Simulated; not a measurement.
# Yb6Ir: one candidate of a structure search, part 2 of 2

The task: take a trial cell of Yb6Ir to zero force and stress.

DFT PBE, scalar-relativistic, plane waves, PAW. The steps go on from the part before.

### Step 5. Relaxation on the finer mesh

The end of the coarse run is made exact in the group found at a tolerance of 0.06 Å and reduced to its primitive cell.

input.yaml reads:

```yaml
crystal:
  lattice:
    - [0.0, 5.3886298762, 5.3886298762]
    - [5.3886298762, 0.0, 5.3886298762]
    - [5.3886298762, 5.3886298762, 0.0]
  atoms:
    - { symbol: Yb, position: [0.2526250064, 0.7473749936, 0.7473749936] }
    - { symbol: Yb, position: [0.7473749936, 0.2526250064, 0.2526250064] }
    - { symbol: Yb, position: [0.7473749936, 0.2526250064, 0.7473749936] }
    - { symbol: Yb, position: [0.2526250064, 0.7473749936, 0.2526250064] }
    - { symbol: Yb, position: [0.7473749936, 0.7473749936, 0.2526250064] }
    - { symbol: Yb, position: [0.2526250064, 0.2526250064, 0.7473749936] }
    - { symbol: Ir, position: [0.0, 0.0, 0.0] }
basis:
  ecutwfc: 420
kpoints:
  mp_grid: { grid: [6, 6, 6] }
hamiltonian:
  xc: pbe
scf:
  occupations: { method: gaussian, width: 0.1 }
output:
  forces: true
  stress: true
  eigenvalues: true
relax:
  adjacent_minimum: "off"
  f_tol: 0.01
  max_steps: 80
  cell: { stress_tol: 0.05 }
```

Started as:

```
$ dft run input.yaml --threads 1 --pin off --max-ram 2560MiB --backend cpu --events-out ev --progress --plain --runs-dir out
```

Output:

```text
Warning: RAYON_NUM_THREADS=1 ignored (pool sized by the plan → 1); use --threads N
Engine: dft, aarch64-unknown-linux-gnu
Pseudopotentials: kind: paw
Pseudopotential: Yb, paw, valence charge 24, recommended cutoff 420 eV (normal), Yb.paw
Pseudopotential: Ir, paw, valence charge 17, recommended cutoff 420 eV (normal), Ir.paw
Functional definition: PBE
  parameter kappa = 0.804
  parameter beta = 0.06672455060314922
  exchange = pbe_x(kappa = kappa, mu = beta*pi^2/3)
  correlation = pbe_c(beta = beta)
Crystal: 7 atoms, lattice volume = 312.943 Å³
Basis set: ecut = 420 eV, 6183 PW (Γ), exchange–correlation on 108×108×108 points (8 copies of the dense FFT grid, shifted against one another)
Bands: 97, of which v1, the nominal top of the filled ones, is band 81 counted from 1 (80 counted from 0)
Symmetry: 48 space group operations
Space group: Fm-3m (ITA 225), of the structure as read, at distance tolerance 6.8e-5 Å
k-points: 16 of 216
Non-local potential: Yb, projectors of the file, l = 0: 3, l = 1: 2, l = 2: 2, l = 3: 3
Non-local potential: Ir, projectors of the file, l = 0: 3, l = 1: 2, l = 2: 2, l = 3: 1
PAW form: soft (Blöchl's): semilocal exchange-correlation on the pseudo side does not see the compensation charge
PAW one-centre angular grid: Yb, 590 points (default); XC on 64 Gauss nodes
PAW one-centre angular grid: Ir, 590 points (default); XC on 64 Gauss nodes
Initial density: superposition of atomic densities (neutral atoms: chi_scale 0, normalization atom), corrected by the library's trained network
Initial wavefunctions: pseudopotential atomic-orbital guess
Functional: x = pbe(κ = 0.804, μ = 0.2195149727645171), c = pbe(β = 0.06672455060314922)
SCF iter   1: F=—  HF=-94704.619538 eV  |F-HF|=—  |Δ(HF+E_count)|=         —  Δρ=1.78e-2  dr2=9.94e-1  ethr=1.77e-3  ⟨swp⟩=6.4  Hψ=6552  notcnv=0
preconditioner: auto → LDOS  [metal: Δε(μ)=0.025 eV  Ē_g=8.510 eV  σ=0.100 eV  W_gap=0.14  n_scr=64 (ndim 8)  ℏωp=24.9 eV  f_vac=0.148  D(μ)=7.95/eV (n_scr^D=58)  β→1.0]
SCF iter   2: F=—  HF=-94710.534647 eV  |F-HF|=—  |Δ(HF+E_count)|=    5.92e0  Δρ=2.24e-1  dr2=1.35e2  ethr=6.17e-4  ⟨swp⟩=6.0  Hψ=4131  notcnv=0  defer=138  recentre
SCF iter   3: F=—  HF=-94704.586116 eV  |F-HF|=—  |Δ(HF+E_count)|=    5.95e0  Δρ=1.65e-2  dr2=8.19e-1  ethr=6.17e-4  ⟨swp⟩=3.0  Hψ=4106  notcnv=0  defer=55
SCF iter   4: F=—  HF=-94704.510901 eV  |F-HF|=—  |Δ(HF+E_count)|=   7.52e-2  Δρ=1.00e-2  dr2=3.23e-1  ethr=5.09e-4  ⟨swp⟩=1.2  Hψ=1885  notcnv=0  defer=55
SCF iter   5: F=—  HF=-94704.473745 eV  |F-HF|=—  |Δ(HF+E_count)|=   3.72e-2  Δρ=4.80e-3  dr2=6.09e-2  ethr=2.01e-4  ⟨swp⟩=2.0  Hψ=1774  notcnv=0  defer=55
SCF iter   6: F=—  HF=-94704.467973 eV  |F-HF|=—  |Δ(HF+E_count)|=   5.77e-3  Δρ=5.43e-3  dr2=8.22e-2  ethr=3.78e-5  ⟨swp⟩=1.4  Hψ=1512  notcnv=0  defer=55
SCF iter   7: F=—  HF=-94704.468562 eV  |F-HF|=—  |Δ(HF+E_count)|=   5.90e-4  Δρ=5.70e-3  dr2=8.99e-2  ethr=3.78e-5  ⟨swp⟩=1.1  Hψ=1444  notcnv=0  defer=55
SCF iter   8: F=—  HF=-94704.465143 eV  |F-HF|=—  |Δ(HF+E_count)|=   3.42e-3  Δρ=3.88e-3  dr2=4.08e-2  ethr=3.78e-5  ⟨swp⟩=1.2  Hψ=1449  notcnv=0  defer=55
SCF iter   9: F=—  HF=-94704.464576 eV  |F-HF|=—  |Δ(HF+E_count)|=   5.67e-4  Δρ=3.71e-3  dr2=3.74e-2  ethr=2.53e-5  ⟨swp⟩=1.2  Hψ=1448  notcnv=0  defer=55
SCF iter  10: F=—  HF=-94704.462226 eV  |F-HF|=—  |Δ(HF+E_count)|=   2.35e-3  Δρ=1.85e-3  dr2=8.84e-3  ethr=2.32e-5  ⟨swp⟩=1.5  Hψ=1451  notcnv=0  defer=55
SCF iter  11: F=—  HF=-94704.461801 eV  |F-HF|=—  |Δ(HF+E_count)|=   4.25e-4  Δρ=9.84e-4  dr2=2.85e-3  ethr=5.49e-6  ⟨swp⟩=1.8  Hψ=1796  notcnv=0  defer=57
SCF iter  12: F=—  HF=-94704.461661 eV  |F-HF|=—  |Δ(HF+E_count)|=   1.40e-4  Δρ=9.09e-5  dr2=2.78e-5  ethr=1.77e-6  ⟨swp⟩=1.6  Hψ=1776  notcnv=0  defer=63
SCF iter  13: F=—  HF=-94704.461530 eV  |F-HF|=—  |Δ(HF+E_count)|=   1.31e-4  Δρ=4.92e-5  dr2=1.07e-5  ethr=1.73e-8  ⟨swp⟩=2.0  Hψ=2742  notcnv=0  defer=63
SCF iter  14: F=—  HF=-94704.461530 eV  |F-HF|=—  |Δ(HF+E_count)|=   1.72e-8  Δρ=2.26e-5  dr2=1.45e-6  ethr=6.64e-9  ⟨swp⟩=1.1  Hψ=1444  notcnv=0  defer=63
SCF iter  15: F=—  HF=-94704.461530 eV  |F-HF|=—  |Δ(HF+E_count)|=   2.15e-7  Δρ=2.18e-5  dr2=1.51e-6  ethr=9.01e-10  ⟨swp⟩=2.1  Hψ=2479  notcnv=0  defer=63
SCF iter  16: F=—  HF=-94704.461530 eV  |F-HF|=—  |Δ(HF+E_count)|=   1.15e-7  Δρ=7.85e-6  dr2=1.62e-7  ethr=9.01e-10  ⟨swp⟩=2.4  Hψ=2552  notcnv=0  defer=63
SCF iter  17: F=—  HF=-94704.461530 eV  |F-HF|=—  |Δ(HF+E_count)|=   5.17e-9  Δρ=7.41e-6  dr2=1.65e-7  ethr=6.21e-11  ⟨swp⟩=12.5  Hψ=8539  notcnv=0
SCF iter  18: F=-94704.461530 eV  HF=-94704.461530 eV  |F-HF|=3.13e-8  |Δ(HF+E_count)|=   6.59e-9  Δρ=2.98e-6  dr2=2.90e-8  ethr=6.21e-11  ⟨swp⟩=3.0  Hψ=5578  notcnv=0
SCF 1 converged in 18 iterations: F = -94704.461530 eV  dr2 = 2.90e-8
relax step   1: F+E_penalty+E_count = -94704.46153028 eV  Δ(F+E_penalty+E_count) = +0.000e0 eV  max|allowed force component| = 1.291e-2 eV/Å  Δτ_max = 0.0000 Å  P = +0.079 GPa  Ω = 312.943 Å³  (18 SCF iters, dr2 threshold 1.00e-7 eV, accepted)
[... 16 lines left out ...]
relax step   2: F+E_penalty+E_count = -94704.46129273 eV  Δ(F+E_penalty+E_count) = +2.375e-4 eV  max|allowed force component| = 1.536e-2 eV/Å  Δτ_max = 0.0029 Å  P = +0.005 GPa  Ω = 314.617 Å³  energy of the carried Pulay correction = -4.286e-4 eV  (10 SCF iters, dr2 threshold 1.55e-8 eV, accepted)
[... 17 lines left out ...]
relax step   3: F+E_penalty+E_count = -94704.45244019 eV  Δ(F+E_penalty+E_count) = +8.853e-3 eV  max|allowed force component| = 1.666e-1 eV/Å  Δτ_max = 0.0189 Å  P = -0.270 GPa  Ω = 314.765 Å³  energy of the carried Pulay correction = -4.665e-4 eV  (13 SCF iters, dr2 threshold 1.47e-8 eV, rejected (line search))
[... 20 lines left out ...]
relax step   4: F+E_penalty+E_count = -94704.46148595 eV  Δ(F+E_penalty+E_count) = -1.932e-4 eV  max|allowed force component| = 1.476e-4 eV/Å  Δτ_max = 0.0022 Å  P = -0.001 GPa  Ω = 314.235 Å³  energy of the carried Pulay correction = -3.312e-4 eV  (16 SCF iters, accepted)
[... 13 lines left out ...]
relax step   5: F+E_penalty+E_count = -94704.46184508 eV  Δ(F+E_penalty+E_count) = -3.591e-4 eV  max|allowed force component| = 1.506e-4 eV/Å  Δτ_max = 0.0000 Å  P = -0.000 GPa  Ω = 314.235 Å³  stress off target by 3.89e-4 GPa  SCF on the basis re-selected at this cell (its energy is not comparable with the rows above)  (9 SCF iters)
basis re-selected at this cell: Δ(F+E_penalty+E_count) = -3.591e-4 eV, ΔP = +0.001 GPa vs the last step (what re-selecting the basis moved, of the pressure what is left beyond the Pulay correction that the steps carried, after the strain that the cell walked since its last selection, with what the two solves' SCF thresholds leave and, on support functions, any second-order correction that the steps lacked; it is no measure of the basis error at this ecutwfc). This SCF's stress stands 3.89e-4 GPa from its target on what of the cell is left free (relax.cell.stress_tol is 5.00e-2 GPa) and its largest allowed force component is 1.51e-4 eV/Å (relax.f_tol is 1.00e-2 eV/Å): within both
SCF converged after 9 iterations
Free energy (F): -94704.461845 eV
Harris-Foulkes:  -94704.461845 eV  (|F-HF|=0.00e0)
Internal energy: -94704.374527 eV  (E = F + TS)
E sigma→0 (E₀):  -94704.418186 eV
Entropy (-TS):   -0.087318 eV (-12.474 meV/atom)
Fermi energy:    7.571560 eV
--- Per-component energies (eV) ---
  E_band       = -798.579363
  E_kinetic    = 2738.901146
  E_local      = -47107.578678  (includes V_loc(G=0)·N_el)
  E_nonlocal   = 3394.426803
  E_hartree    = 20616.064697
  E_xc         = -1239.910816
  E_vxc        = -1509.554391  (∫ρ·V_xc dr)
  E_paw        = -53356.919118  (= ΣΔE_a)
  E_vpaw       = 453.095893  (= ΣTr[D̂ρ^β])
  E_aug_tail   = 0.000079  (compensation charges beyond the density's cutoff)
  E_ewald      = -19749.358640
  E_smearing   = -0.087318  (= −TS)
  E_closure    = 0.000000  (closes the sum)
  Σ components = -94704.461845   (vs F -94704.461845, Δ=0.00e0)
--- Forces (eV/Å), atoms counted from 1 ---
  atom   1  Yb     0.00015061     0.00000000    -0.00000000
  atom   2  Yb    -0.00015061     0.00000000     0.00000000
  atom   3  Yb    -0.00000000     0.00015061    -0.00000000
  atom   4  Yb     0.00000000    -0.00015061     0.00000000
  atom   5  Yb     0.00000000    -0.00000000     0.00015061
  atom   6  Yb     0.00000000    -0.00000000    -0.00015061
  atom   7  Ir    -0.00000000     0.00000000    -0.00000000
  max |Σ_I F_I| component: 2.31e-17 eV/Å
--- Stress (GPa, compression-positive) ---
       -0.000389      -0.000000      -0.000000
       -0.000000      -0.000389      -0.000000
       -0.000000      -0.000000      -0.000389
  P = ⅓ Tr σ = -0.0004 GPa (-0.004 kbar)
--- Band table (eV; the first three rows and the last of 16) ---
  k-point 0: bands = ["-83.6068", "-43.9774", "-43.9728", "-43.9728", "-43.9728", "-43.9665", "-43.9665", "-40.5585", "-40.5585", "-40.5585", "-16.5107", "-16.4719", "-16.4719", "-16.4719", "-16.4621", "-16.4621", "-16.4621", "-16.3832", "-16.3832", "-16.3832", "-16.3253", "-16.3253", "-16.3253", "-16.2868", "-16.2868", "-16.2753", "-16.2753", "-16.2753", "2.7207", "4.9887", "4.9887", "4.9887", "5.1560", "5.1560", "6.0113", "6.3141", "6.3141", "6.3141", "7.1616", "7.2619", "7.2619", "7.2619", "7.2840", "7.2890", "7.2890", "7.2890", "7.3032", "7.3032", "7.3033", "7.3033", "7.3033", "7.3148", "7.3148", "7.3148", "7.3299", "7.3299", "7.3299", "7.3491", "7.3491", "7.3491", "7.3493", "7.3493", "7.3493", "7.3576", "7.3576", "7.3576", "7.3645", "7.3645", "7.3645", "7.3776", "7.3776", "7.3959", "7.3959", "7.3959", "7.4033", "7.4046", "7.4046", "7.4046", "7.4068", "7.4068", "7.5351", "7.5541", "7.9031", "7.9031", "8.5767", "8.5767", "8.5767", "9.5084", "9.5084", "9.5084", "10.1570", "10.1570", "10.1570", "10.2832", "10.2832", "10.2832", "11.0760"]
[... 3 lines left out ...]
--- Relaxed structure (4 steps of the walk, 3 accepted, 1 SCFs on fresh bases) ---
  F+E_penalty+E_count = -94704.46184508 eV   max|allowed force component| = 1.506e-4 eV/Å   (the final SCF, on the basis selected at the relaxed cell)
  cell:  # Å, volume = 314.2354 Å³
    - [-6.369215041119489e-35, 5.396038740190323, 5.396038740190323]
    - [5.396038740190323, -2.165533113980626e-34, 5.396038740190323]
    - [5.396038740190323, 5.396038740190323, 1.0190744065791179e-34]
  atoms:
    - { symbol: Yb, position: [0.25256031626690534, 0.7474396837330949, 0.7474396837330949] }
    - { symbol: Yb, position: [0.7474396837330951, 0.2525603162669051, 0.2525603162669051] }
    - { symbol: Yb, position: [0.7474396837330949, 0.25256031626690534, 0.7474396837330949] }
    - { symbol: Yb, position: [0.2525603162669051, 0.7474396837330951, 0.2525603162669051] }
    - { symbol: Yb, position: [0.7474396837330949, 0.7474396837330949, 0.25256031626690534] }
    - { symbol: Yb, position: [0.2525603162669051, 0.2525603162669051, 0.7474396837330951] }
    - { symbol: Ir, position: [-1.5798644075051544e-34, -2.2994494437240432e-20, 1.1497247218620305e-20] }
```

Run time: 3.9 min. Hardware: 1 thread of Arm Neoverse V2, shared host; peak memory 0.78 GiB.

Relaxation path:

```
step  E - E(step 1) (eV/cell)  largest force component (eV/Å)  pressure (GPa)  volume (Å³)
   1                   0.0000                          0.0129            0.08       312.94
   2                   0.0002                          0.0154            0.01       314.62
   3                   0.0091                          0.1666           -0.27       314.76
   4                   0.0000                          0.0001            0.00       314.24
   5                  -0.0003                          0.0002            0.00       314.24
```

Step 1 is the start. Step 5 repeats the geometry before it on a plane-wave basis chosen anew for that cell, so its energy need not be comparable with the rows above. Step 3 was tried and not accepted.

Lengths and angles in the start's conventional setting:

|  | before | after | change |
| --- | --- | --- | --- |
| a (Å) | 10.777 | 10.792 | +0.1 % |
| b (Å) | 10.777 | 10.792 | +0.1 % |
| c (Å) | 10.777 | 10.792 | +0.1 % |
| volume (Å³/atom) | 44.71 | 44.89 | +0.4 % |
| shortest distance (Å) | 2.723 | 2.726 | +0.1 % |
| space group (0.01 Å) | Fm-3m | Fm-3m | same |

The run keeps the 48 symmetry operations of the start, so it could not have lowered the symmetry.

### Step 6. What came out

The summary covers parts 1 to 2. Changes of volume or cell count from the first structure of part 1.

```
                              quantity                                                                         value
symmetry at the end (tolerance 0.05 Å)                                                   space group Fm-3m (No. 225)
                     conventional cell  a = 10.792 Å, b = 10.792 Å, c = 10.792 Å, α = 90.00°, β = 90.00°, γ = 90.00°
                                volume                                                                 44.89 Å³/atom
              energy over the elements                                                                 +0.15 eV/atom
                       gap on the mesh                                                                  none (metal)
```

The space group Fm-3m (No. 225) is kept, and the volume per atom grows by 86.4 % from the first guess. The formation energy is positive, so the separate elements lie lower. No finished test with a distortion of lower symmetry is shown, so the end may be a saddle point. Spin-orbit coupling is left out for Ir, Yb. Where the f shell of Ce or Yb is open, it has no Hubbard U here, which places its levels poorly. Other magnetic orders were not searched.
